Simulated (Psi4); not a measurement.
# C2H3Br (vinyl bromide): MN15/cc-pVTZ-DK (sfX2C, sweep point 2)

Aim: the vertical electron affinity of C2H3Br (vinyl bromide) at MN15/cc-pVTZ-DK (sfX2C, sweep point 2), from 2 runs. Input form: a Python script.

The calculation is run with Psi4 1.11.

## Step 1: The structure to begin with

C2H3Br has 6 atoms, charge 0, and is taken as a singlet. SMILES: `C=CBr`. The shape is that of a PBE0-D4/def2-TZVP optimisation.

Bond lengths: C1–C2 1.319 Å, C2–Br3 1.881 Å, C1–H4 1.083 Å, C1–H5 1.084 Å, C2–H6 1.082 Å. Angles: C1–C2–Br3 123.4°, C1–C2–H6 124.1°, Br3–C2–H6 112.6°, C2–C1–H4 122.5°, C2–C1–H5 119.4°, H4–C1–H5 118.1°.

## Step 2: The energy at MN15/cc-pVTZ-DK (sfX2C, sweep point 2)

Contents of c2h3br.py:

```python
import psi4

psi4.set_memory('1600 MB')
psi4.set_num_threads(1)
psi4.set_output_file('output.dat', False)

m = psi4.geometry("""
0 1
C     -1.04021864     0.39230714    -0.89384046
C      0.79018898     0.04864155     0.76184309
Br     2.27116734    -3.11683868     1.41128526
H     -1.82143142    -1.13995839    -2.00176799
H     -1.80542544     2.27267912    -1.17089320
H      1.60573808     1.54316925     1.89337330
units bohr
symmetry c1
""")

psi4.set_options(dict(basis='cc-pVTZ-DK', puream=True, scf_type='pk', dft_radial_points=99, dft_spherical_points=590, relativistic='x2c'))

energy_value = psi4.energy('mn15')
print('E =', round(energy_value, 9))
```

The run is started by

```console
$ python c2h3br.py
```

output.dat:

```text
[...]
  Running in c1 symmetry.
[...]
  Nuclear repulsion =  145.186771132796622
[...]
  Multiplicity = 1
[...]
  Nalpha       = 25
  Nbeta        = 25
[...]
    Number of basis functions: 145
[...]
    WARNING: The X2C and Dirac Hamiltonians have substatially different eigenvalues!
             This is probably caused by the recontraction of the basis set.
[...]
   @RKS iter   1: -2685.49508899729472   -1.62464e+00   9.60971e-03 DIIS/ADIIS
[...]
   @RKS iter   9: -2685.93062283359404   -1.55173e-08   2.45392e-07 DIIS
[...]
    Orbital Energies [Eh]
    ---------------------
    Doubly Occupied:
       1A   -489.033790     2A    -63.150219     3A    -56.334786
       4A    -56.328865     5A    -56.328606     6A    -10.119292
       7A    -10.071530     8A     -8.600899     9A     -6.459293
      10A     -6.446102    11A     -6.445405    12A     -2.631778
      13A     -2.628192    14A     -2.627691    15A     -2.617177
      16A     -2.617171    17A     -0.887084    18A     -0.792212
      19A     -0.625239    20A     -0.526483    21A     -0.484806
      22A     -0.405632    23A     -0.389269    24A     -0.330102
      25A     -0.297388
[...]
  @RKS Final Energy: -2685.93062283359404
   => Energetics <=
    Nuclear Repulsion Energy =            145.1867711327966219
    One-Electron Energy =               -4014.4321872006689773
    Two-Electron Energy =                1244.6524556449980992
    DFT Exchange-Correlation Energy =     -61.3376624107194317
    Empirical Dispersion Energy =           0.0000000000000000
    VV10 Nonlocal Energy =                  0.0000000000000000
    Total Energy =                      -2685.9306228335935884
[...]
 Multipole Moments:
 ------------------------------------------------------------------------------------
     Multipole            Electronic (a.u.)      Nuclear  (a.u.)        Total (a.u.)
 ------------------------------------------------------------------------------------
 L = 1.  Multiply by 2.5417464519 to convert [e a0] to [Debye]
 Dipole X            :          5.9818632           -6.2451275           -0.2632643
 Dipole Y            :         -8.0646363            8.5521462            0.4875099
 Dipole Z            :          3.7516490           -3.8850681           -0.1334191
 Magnitude           :                                                    0.5698900
[...]
```

Standard output:

```text
E = -2685.930622834
```

It took 93 s on 1 thread of Intel Xeon at 2.70GHz, shared host; peak memory 2 GiB.

## Step 3: The doublet anion

Contents of c2h3br.py:

```python
import psi4

psi4.set_memory('1600 MB')
psi4.set_num_threads(1)
psi4.core.set_output_file('output.dat', False)

mol = psi4.geometry("""
-1 2
C     -1.04021864     0.39230714    -0.89384046
C      0.79018898     0.04864155     0.76184309
Br     2.27116734    -3.11683868     1.41128526
H     -1.82143142    -1.13995839    -2.00176799
H     -1.80542544     2.27267912    -1.17089320
H      1.60573808     1.54316925     1.89337330
units bohr
symmetry c1
""")

psi4.set_options({
    'reference': 'uks',
    'puream': True,
    'scf_type': 'pk',
    'dft_radial_points': 99,
    'dft_spherical_points': 590,
    'maxiter': 100,
    'relativistic': 'x2c',
})

E = psi4.energy("mn15/cc-pVTZ-DK")
print('E =', round(E, 9))
```

The run is started by

```console
$ python c2h3br.py
```

output.dat:

```text
[...]
  Running in c1 symmetry.
[...]
  Nuclear repulsion =  145.186771132796622
[...]
  Multiplicity = 2
[...]
  Nalpha       = 26
  Nbeta        = 25
[...]
    Number of basis functions: 145
[...]
    WARNING: The X2C and Dirac Hamiltonians have substatially different eigenvalues!
             This is probably caused by the recontraction of the basis set.
[...]
   @UKS iter   1: -2685.17265397441815   -1.30221e+00   1.06083e-02 ADIIS/DIIS
[...]
   @UKS iter  10: -2685.86133647815677   -6.94422e-08   4.51543e-07 DIIS
[...]
   @S^2 Observed:                7.533122710E-01
[...]
    Orbital Energies [Eh]
    ---------------------
    Alpha Occupied:
       1A   -488.820183     2A    -62.936834     3A    -56.120455
       4A    -56.115899     5A    -56.115596     6A     -9.831562
       7A     -9.787198     8A     -8.387712     9A     -6.243766
      10A     -6.234211    11A     -6.233612    12A     -2.416917
      13A     -2.414115    14A     -2.413630    15A     -2.405982
      16A     -2.405980    17A     -0.657637    18A     -0.545850
      19A     -0.380773    20A     -0.279159    21A     -0.235912
      22A     -0.170571    23A     -0.169989    24A     -0.123202
      25A     -0.076626    26A      0.125500
    Alpha Virtual:
[...]
  @UKS Final Energy: -2685.86133647815677
   => Energetics <=
    Nuclear Repulsion Energy =            145.1867711327966219
    One-Electron Energy =               -4025.7224504757868999
    Two-Electron Energy =                1256.1807678877482886
    DFT Exchange-Correlation Energy =     -61.5064250229146197
    Empirical Dispersion Energy =           0.0000000000000000
    VV10 Nonlocal Energy =                  0.0000000000000000
    Total Energy =                      -2685.8613364781563178
[...]
 Multipole Moments:
 ------------------------------------------------------------------------------------
     Multipole            Electronic (a.u.)      Nuclear  (a.u.)        Total (a.u.)
 ------------------------------------------------------------------------------------
 L = 1.  Multiply by 2.5417464519 to convert [e a0] to [Debye]
 Dipole X            :          7.3663845           -6.2451275            1.1212569
 Dipole Y            :         -9.7898999            8.5521462           -1.2377537
 Dipole Z            :          4.6537628           -3.8850681            0.7686947
 Magnitude           :                                                    1.8385165
[...]
```

Standard output:

```text
E = -2685.861336478
```

It took 2.3 min on 1 thread of Intel Xeon at 2.70GHz, shared host; peak memory 2 GiB.

## Step 4: What came out

Level: MN15/cc-pVTZ-DK (sfX2C, sweep point 2).

| quantity | value |
| --- | --- |
| singlet C2H3Br: total energy | -2685.93062 Eh |
| singlet C2H3Br: dipole moment | 1.45 D |
| singlet C2H3Br: HOMO energy | -8.09 eV |
| singlet C2H3Br: LUMO energy | 0.38 eV |
| singlet C2H3Br: HOMO–LUMO gap | 8.47 eV |
| doublet anion: total energy | -2685.86134 Eh |
| doublet anion: HOMO energy (highest over α and β) | 3.42 eV |
| doublet anion: LUMO energy (lowest over α and β) | 6.73 eV |
| doublet anion: ⟨S²⟩ | 0.753 |
| vertical electron affinity (to the doublet anion) | -1.885 eV |

In words: The anion lies 1.89 eV (43 kcal/mol) above the neutral: the electron isn't bound at this level, and such a value depends on the basis. Without diffuse functions anions come out too high. The HOMO (doublet anion) lies at positive energy, 3.42 eV; only total energies tell whether the electron is bound.
